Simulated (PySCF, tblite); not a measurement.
**C6H13ClGeO: geometry, infrared bands and NMR shifts**

Wanted: the infrared bands and NMR shifts of C6H13ClGeO (`CC[O][Ge@@H]([CH3])/[C](C)=C/Cl`), by calculation.

The runs use tblite 0.8.0 and PySCF 2.14.0, with density-fitted response routines of our own; the level of theory stands in each step. All values are computed, except where a source is named. Atoms count from 0, in the outputs and in this text.

## Step 1: The molecule as given

22 atoms, charge 0, multiplicity 1; geometry from: force field or distance geometry start.

Bonds of the start (Å): C0–C1 1.54, C1–O2 1.41, O2–Ge3 1.82, Ge3–C4 1.95, Ge3–C5 1.93, C5–C6 1.50, C5–C7 1.34, C7–Cl8 1.76, C0–H9 1.11, C0–H10 1.10, C0–H11 1.12, C1–H12 1.12, C1–H13 1.11, Ge3–H14 1.54, C4–H15 1.11, C4–H16 1.10, C4–H17 1.11, C6–H18 1.11, C6–H19 1.10, C6–H20 1.11, C7–H21 1.08.

## Step 2: Relaxing the molecule with GFN2-xTB

What the job is given:

```
{"job": {"kind": "relax", "xc": "GFN2-xTB", "basis": "xTB"}, "charge": 0, "multiplicity": 1}
C      3.224900     0.734200     0.832900
C      1.907700     0.608700     0.052400
O      1.373300    -0.671500     0.303600
Ge    -0.181200    -0.777200    -0.627600
C     -0.805100    -2.627300    -0.584000
C     -1.515600     0.345400     0.200100
C     -2.134600     1.450500    -0.610100
C     -1.837300     0.137000     1.489100
Cl    -3.034400     1.107200     2.332500
H      3.655300     1.737900     0.657200
H      3.933200    -0.042500     0.499300
H      3.024000     0.614700     1.923600
H      1.216400     1.406700     0.420300
H      2.138400     0.741100    -1.023400
H      0.042500    -0.348100    -2.090200
H     -1.764100    -2.697500    -1.134400
H     -0.958400    -2.943700     0.462100
H     -0.047700    -3.284500    -1.070400
H     -1.924900     2.432900    -0.127900
H     -1.718300     1.461300    -1.630600
H     -3.236500     1.300800    -0.665300
H     -1.368100    -0.666800     2.041700
```

Run with:

```bash
OMP_NUM_THREADS=1 python probes_run.py task.json out
```

This one command runs all jobs of the session in turn.

Output:

```text
step      E/eV     max force
  0    -816.01762    1.630
  1    -816.15950    0.963
  2    -816.22371    0.508
  3    -816.23987    0.322
  4    -816.26223    0.331
  5    -816.27400    0.349
  6    -816.28648    0.276
  7    -816.29602    0.261
  8    -816.30478    0.245
  9    -816.31146    0.215
 10    -816.31630    0.122
 11    -816.31962    0.116
 12    -816.32219    0.134
 13    -816.32455    0.132
 14    -816.32692    0.111
 15    -816.32931    0.113
 16    -816.33199    0.138
 17    -816.33537    0.163
 18    -816.33959    0.196
 19    -816.34416    0.183
 20    -816.34864    0.146
 21    -816.35326    0.182
 22    -816.35850    0.204
 23    -816.36413    0.194
 24    -816.36916    0.164
 25    -816.37317    0.118
 26    -816.37634    0.114
 27    -816.37916    0.122
 28    -816.38208    0.134
 29    -816.38481    0.109
 30    -816.38721    0.108
 31    -816.38947    0.118
 32    -816.39183    0.128
 33    -816.39410    0.129
 34    -816.39599    0.087
 35    -816.39755    0.088
 36    -816.39912    0.113
 37    -816.40099    0.153
 38    -816.40274    0.140
 39    -816.40386    0.076
 40    -816.40455    0.052
 41    -816.40509    0.088
 42    -816.40564    0.095
 43    -816.40616    0.064
 44    -816.40655    0.034
 45    -816.40680    0.033
 46    -816.40706    0.031
 47    -816.40722    0.026
 48    -816.40736    0.021
 49    -816.40747    0.019
 50    -816.40757    0.021
 51    -816.40766    0.024
 52    -816.40778    0.024
 53    -816.40790    0.024
 54    -816.40801    0.021
 55    -816.40809    0.025
 56    -816.40816    0.020
 57    -816.40824    0.024
 58    -816.40834    0.023
 59    -816.40844    0.031
 60    -816.40856    0.035
 61    -816.40867    0.027
 62    -816.40879    0.030
 63    -816.40889    0.022
 64    -816.40898    0.029
 65    -816.40908    0.029
 66    -816.40920    0.027
 67    -816.40932    0.027
 68    -816.40943    0.029
 69    -816.40954    0.030
 70    -816.40966    0.024
 71    -816.40976    0.027
 72    -816.40984    0.019
 73    -816.40990    0.023
 74    -816.40995    0.018
 75    -816.41000    0.014
 76    -816.41006    0.016
 77    -816.41014    0.021
 78    -816.41026    0.032
 79    -816.41043    0.034
 80    -816.41062    0.030
 81    -816.41077    0.024
 82    -816.41089    0.025
 83    -816.41099    0.025
 84    -816.41112    0.024
 85    -816.41123    0.024
 86    -816.41132    0.022
 87    -816.41142    0.021
 88    -816.41153    0.017
 89    -816.41162    0.016
 90    -816.41168    0.015
 91    -816.41175    0.017
 92    -816.41180    0.016
 93    -816.41187    0.016
 94    -816.41192    0.016
 95    -816.41198    0.018
 96    -816.41207    0.026
 97    -816.41221    0.029
 98    -816.41237    0.028
 99    -816.41253    0.027
100    -816.41266    0.028
101    -816.41280    0.035
102    -816.41299    0.037
103    -816.41317    0.029
104    -816.41328    0.025
105    -816.41335    0.022
106    -816.41341    0.037
107    -816.41350    0.038
108    -816.41363    0.030
109    -816.41390    0.035
110    -816.41410    0.050
111    -816.41445    0.075
112    -816.41489    0.071
113    -816.41556    0.051
114    -816.41605    0.048
115    -816.41626    0.075
116    -816.41648    0.067
117    -816.41679    0.043
118    -816.41705    0.027
119    -816.41756    0.028
120    -816.41773    0.034
121    -816.41791    0.030
122    -816.41809    0.026
123    -816.41823    0.028
124    -816.41833    0.022
125    -816.41842    0.017
126    -816.41849    0.016
127    -816.41856    0.015
128    -816.41862    0.015
129    -816.41867    0.018
130    -816.41873    0.017
131    -816.41880    0.018
132    -816.41888    0.020
133    -816.41900    0.024
134    -816.41916    0.033
135    -816.41942    0.037
136    -816.41977    0.041
137    -816.42017    0.059
138    -816.42054    0.040
139    -816.42091    0.055
140    -816.42141    0.045
141    -816.42210    0.042
142    -816.42261    0.043
143    -816.42308    0.048
144    -816.42347    0.053
145    -816.42372    0.073
146    -816.42377    0.061
147    -816.42419    0.028
148    -816.42432    0.024
149    -816.42452    0.040
150    -816.42462    0.029
151    -816.42472    0.024
152    -816.42480    0.020
153    -816.42492    0.026
154    -816.42511    0.038
155    -816.42536    0.036
156    -816.42561    0.036
157    -816.42582    0.034
158    -816.42599    0.027
159    -816.42610    0.032
160    -816.42616    0.060
161    -816.42630    0.024
162    -816.42640    0.014
163    -816.42649    0.014
164    -816.42656    0.016
165    -816.42665    0.020
166    -816.42677    0.023
167    -816.42691    0.023
168    -816.42705    0.024
169    -816.42719    0.021
170    -816.42733    0.018
171    -816.42745    0.016
172    -816.42753    0.017
173    -816.42757    0.032
174    -816.42763    0.013
175    -816.42767    0.013
176    -816.42771    0.011
177    -816.42773    0.008
```

Hardware: 1 thread of Arm Neoverse V1, shared host.

The steps of the relaxation: (not every step is listed)

```csv
step,energy from step 0 (eV),largest force (eV/Å)
0,0.0000,1.6298
1,-0.1419,0.9627
2,-0.2061,0.5084
3,-0.2223,0.3224
4,-0.2446,0.3310
5,-0.2564,0.3486
6,-0.2689,0.2758
7,-0.2784,0.2611
8,-0.2872,0.2446
24,-0.3515,0.1635
40,-0.3869,0.0519
56,-0.3905,0.0201
72,-0.3922,0.0191
88,-0.3939,0.0172
104,-0.3957,0.0247
120,-0.4001,0.0343
136,-0.4022,0.0409
152,-0.4072,0.0199
168,-0.4094,0.0235
172,-0.4099,0.0166
173,-0.4099,0.0322
174,-0.4100,0.0126
175,-0.4101,0.0128
176,-0.4101,0.0108
177,-0.4101,0.0083
```

Close pairs (by a distance rule), those that changed most:

```csv
bond,before (Å),after (Å),change (Å)
Ge3–C5,1.930,1.992,+0.062
O2–Ge3,1.815,1.763,-0.052
C4–H17,1.115,1.086,-0.029
C0–H11,1.115,1.087,-0.029
C6–H18,1.114,1.087,-0.027
C7–Cl8,1.757,1.732,-0.025
C6–H20,1.113,1.089,-0.024
C5–C7,1.345,1.322,-0.023
```

The end geometry stands in the next job.

## Step 3: Vibrational analysis with GFN2-xTB

What the job is given:

```
{"job": {"kind": "ir", "xc": "GFN2-xTB", "basis": "xTB"}, "charge": 0, "multiplicity": 1}
C      3.153472     0.411375     0.978197
C      1.970078     0.674836     0.059640
O      1.287323    -0.543353    -0.160134
Ge    -0.338001    -0.725253    -0.819002
C     -0.660539    -2.650609    -0.554189
C     -1.559971     0.525031     0.135362
C     -2.484251     1.366795    -0.679293
C     -1.479298     0.557374     1.454130
Cl    -2.436832     1.575389     2.477051
H      3.704737     1.332156     1.148529
H      3.814174    -0.323874     0.526893
H      2.804503     0.021360     1.930612
H      1.299304     1.413966     0.516266
H      2.322748     1.080652    -0.896381
H     -0.327899    -0.298848    -2.288866
H     -1.564984    -2.969985    -1.062425
H     -0.762705    -2.864313     0.505903
H      0.179778    -3.219682    -0.939841
H     -3.075654     2.029164    -0.051657
H     -1.910191     1.963060    -1.388914
H     -3.151976     0.726672    -1.254525
H     -0.794228    -0.062529     2.013690
```

Output:

```text
mode    cm-1     km/mol
  1      16.5      0.27
  2      25.0      0.23
  3      57.0      0.64
  4      63.6      0.55
  5      74.5      0.69
  6      83.0      2.80
  7      95.5      0.75
  8     120.6      2.59
  9     190.4      1.51
 10     205.1      2.25
 11     212.6      4.47
 12     238.8      6.17
 13     260.0     12.14
 14     269.8     16.31
 15     304.8     11.67
 16     413.2      7.24
 17     554.6     98.39
 18     577.7     33.48
 19     618.0    139.17
 20     636.7     24.96
 21     657.1     75.07
 22     752.3     12.38
 23     775.1    147.71
 24     779.1     13.28
 25     801.2    135.81
 26     832.7      3.19
 27     938.2     42.08
 28     996.9     41.58
 29    1034.5      0.08
 30    1079.1     55.70
 31    1103.1      0.38
 32    1114.7     88.61
 33    1146.7     10.05
 34    1241.4     53.73
 35    1263.4      0.13
 36    1306.7      7.93
 37    1341.7      8.99
 38    1390.5     17.27
 39    1398.2      9.89
 40    1443.6      0.95
 41    1443.9      1.52
 42    1461.4      5.60
 43    1466.6      0.10
 44    1475.9      2.58
 45    1488.6      1.64
 46    1496.0      2.70
 47    1660.5     82.78
 48    1783.8    485.54
 49    2871.6     59.78
 50    2898.3     53.30
 51    2989.5     15.33
 52    3008.3     10.40
 53    3022.8     15.57
 54    3029.6      5.93
 55    3033.9     26.08
 56    3035.0     29.07
 57    3041.4     27.12
 58    3045.1     32.28
 59    3048.3      7.09
 60    3050.0     24.52
```

Hardware: 1 thread of Arm Neoverse V1, shared host.

Which atoms move in the most intense modes:

```csv
cm⁻¹,km/mol,atoms
555,98.4,O2 51 %
618,139.2,H14 71 %
657,75.1,H14 86 %
775,147.7,"H17 35 %, H15 29 %, C4 15 %"
801,135.8,"H16 38 %, H15 18 %, C4 16 %, H14 16 %"
1115,88.6,"C1 35 %, H9 15 %, O2 15 %, C0 13 %"
1660,82.8,"C5 56 %, C7 40 %"
1784,485.5,H14 98 %
```

## Step 4: Shielding tensors: PBE0/pcSseg-1

The job, as its differences from that of step 3:

```diff
@@ -1,2 +1,2 @@
-{"job": {"kind": "ir", "xc": "GFN2-xTB", "basis": "xTB"}, "charge": 0, "multiplicity": 1}
+{"job": {"kind": "nmr", "xc": "PBE0", "basis": "pcSseg-1"}, "charge": 0, "multiplicity": 1}
 C      3.153472     0.411375     0.978197
```

With the program's defaults for keys left out, this is: GIAO PBE0/pcSseg-1 NMR shielding, non-relativistic, gas phase.

Output:

```text
coarse grid: 82128 points
cycle   1  E = -2847.6627444965  dE =  1.887e-01  |g| = 1.167e+00  |ddm| = 4.260e+00
cycle   2  E = -2847.4048901787  dE =  2.579e-01  |g| = 1.631e+00  |ddm| = 2.014e+00
cycle   3  E = -2847.8184539572  dE = -4.136e-01  |g| = 2.981e-01  |ddm| = 1.542e+00
cycle   4  E = -2847.8336672497  dE = -1.521e-02  |g| = 8.198e-02  |ddm| = 2.664e-01
cycle   5  E = -2847.8346386523  dE = -9.714e-04  |g| = 1.980e-02  |ddm| = 7.342e-02
cycle   6  E = -2847.8347104721  dE = -7.182e-05  |g| = 9.480e-03  |ddm| = 2.436e-02
cycle   7  E = -2847.8347321897  dE = -2.172e-05  |g| = 1.919e-03  |ddm| = 9.601e-03
cycle   8  E = -2847.8347330091  dE = -8.194e-07  |g| = 3.982e-04  |ddm| = 2.008e-03
final grid: 173080 points
cycle   9  E = -2847.8347369592  dE = -5.930e-08  |g| = 4.512e-04  |ddm| = 2.071e-03
cycle  10  E = -2847.8347369326  dE =  2.658e-08  |g| = 5.637e-04  |ddm| = 9.833e-04
cycle  11  E = -2847.8347370077  dE = -7.509e-08  |g| = 7.503e-05  |ddm| = 5.600e-04
cycle  12  E = -2847.8347370089  dE = -1.232e-09  |g| = 9.897e-06  |ddm| = 6.366e-05
cycle  13  E = -2847.8347370089  dE = -1.546e-11  |g| = 5.377e-06  |ddm| = 1.515e-05
converged SCF energy = -2847.8347370089

GIAO shielding tensors (ppm)
atom      isotropic    diamagn.    paramagn.     s11        s22        s33       span
  0 C      165.757     247.334     -81.577    147.563    163.375    186.333     38.769
  1 C      122.681     245.566    -122.885     91.403    108.035    168.605     77.201
  2 O      293.454     407.293    -113.839    270.244    292.500    317.618     47.374
  3 Ge    1311.105    2758.233   -1447.129   1226.400   1308.718   1398.195    171.795
  4 C      185.659     252.584     -66.925    176.150    185.040    195.787     19.637
  5 C       42.311     267.456    -225.145    -59.111     30.619    155.426    214.537
  6 C      167.057     244.592     -77.535    150.175    168.281    182.715     32.540
  7 C       51.258     253.420    -202.161    -51.473     92.087    113.160    164.633
  8 Cl     740.758    1146.830    -406.072    469.741    827.497    925.036    455.295
  9 H       30.805      27.850       2.954     26.724     27.633     38.056     11.331
 10 H       30.227      29.086       1.141     26.259     28.477     35.946      9.687
 11 H       30.434      30.867      -0.434     26.429     29.727     35.145      8.715
 12 H       27.918      34.090      -6.172     22.010     30.057     31.687      9.677
 13 H       27.961      31.507      -3.545     22.592     27.582     33.709     11.117
 14 H       26.296      31.268      -4.972     20.178     21.563     37.146     16.968
 15 H       31.493      29.530       1.963     26.441     28.202     39.835     13.394
 16 H       31.101      31.962      -0.860     26.140     29.222     37.942     11.802
 17 H       31.031      30.210       0.822     25.792     28.364     38.938     13.146
 18 H       28.732      29.475      -0.743     22.871     30.063     33.262     10.391
 19 H       29.874      29.821       0.053     25.043     28.736     35.844     10.801
 20 H       30.040      28.470       1.570     25.101     28.502     36.517     11.416
 21 H       25.500      33.755      -8.255     19.615     25.796     31.089     11.474
```

Run time: 78 s. Hardware: 1 thread of Arm Neoverse V1, shared host; peak memory 1.1 GiB.

The references, computed at this level on geometries of the same kind, shield at (ppm): 1H TMS 31.72, 13C TMS 186.9, 17O H2O 336.1, 73Ge GeMe4 1331, 35Cl HCl 950. Their shielding less the atom's gives the shift. The references are single molecules in the gas phase, so shifts against H2O, NH3, PH3, H3PO4 or CFCl3 are not on the usual liquid scales and can be off by tens of ppm. Atoms listed in one row are averaged.

```csv
atoms,environment,σ (ppm),δ (ppm)
C5,fully substituted alkene carbon,42.3,144.6
C7,alkene CH,51.3,135.7
C1,sp3 CH2 bonded to O,122.7,64.2
C0,methyl carbon,165.8,21.2
C6,allylic methyl carbon,167.1,19.9
C4,methyl carbon bonded to Ge,185.7,1.3
H21,hydrogen on an alkene CH,25.50,6.22
H14,"hydrogen on a germanium bonded to 2 C, O",26.30,5.42
H12,hydrogen on an sp3 CH2 bonded to O,27.92,3.80
H13,hydrogen on an sp3 CH2 bonded to O,27.96,3.76
"H18, H19, H20",hydrogen on an allylic methyl carbon,29.55,2.17
"H9, H10, H11",hydrogen on a methyl carbon,30.49,1.23
"H15, H16, H17",hydrogen on a methyl carbon bonded to Ge,31.21,0.51
O2,"oxygen bonded to C, Ge",293.5,42.6
Ge3,"germanium bonded to 2 C, O, H",1311,20
Cl8,chlorine bonded to C,741,209
```

The run also stored atomic charges by several schemes (e):

```csv
atoms,Mulliken,IAO,Hirshfeld,ESP fit
C0,-0.28,-0.42,-0.12,-0.38
C1,0.03,-0.04,0.00,0.32
O2,-0.74,-0.62,-0.25,-0.49
Ge3,0.98,0.99,0.45,0.68
C4,-0.54,-0.68,-0.20,-0.76
C5,-0.61,-0.24,-0.09,0.08
C6,-0.15,-0.42,-0.13,-0.39
C7,-0.05,-0.17,-0.04,-0.30
Cl8,-0.11,-0.04,-0.03,-0.07
```

Mayer bond orders: C0–C1 1.07, C1–O2 0.90, O2–Ge3 0.80, Ge3–C4 1.03, Ge3–C5 0.77, C5–C6 1.07, C5–C7 1.81, C7–Cl8 1.03.

## Step 5: Summary of results

```
                                                              quantity                                         value
                             strongest single infrared mode (GFN2-xTB)                         1784 cm⁻¹, 486 km/mol
                                          zero-point energy (GFN2-xTB)                                106.9 kcal/mol
                                13C shifts against TMS (PBE0/pcSseg-1)       144.6, 135.7, 64.2, 21.2, 19.9, 1.3 ppm
1H shifts against TMS (PBE0/pcSseg-1, means over atoms taken as alike)  6.22, 5.42, 3.80, 3.76, 2.17, 1.23, 0.51 ppm
                                17O shifts against H2O (PBE0/pcSseg-1)                                      42.6 ppm
                             73Ge shifts against GeMe4 (PBE0/pcSseg-1)                                        20 ppm
                               35Cl shifts against HCl (PBE0/pcSseg-1)                                       209 ppm
```

In words: Relaxing lowered the energy by 0.410 eV in 177 steps; the close pair that moved most is Ge3–C5, from 1.930 to 1.992 Å. All 60 modes are real, so the xTB geometry is a minimum. The strongest single mode, at 1784 cm⁻¹, moves mainly H14. Unscaled tight-binding wavenumbers are off by several per cent, some by more. Its intensities can rank the bands wrongly. The most deshielded hydrogen is H21 (hydrogen on an alkene CH), at 6.22 ppm: attached to an sp2 carbon and in the plane of the double bond. At PBE0/pcSseg-1: Shielding is most anisotropic at Cl8 (span 455 ppm, paramagnetic term -406 ppm). Spin-orbit coupling is left out, which matters for shieldings and couplings at and beside the heavy atoms.
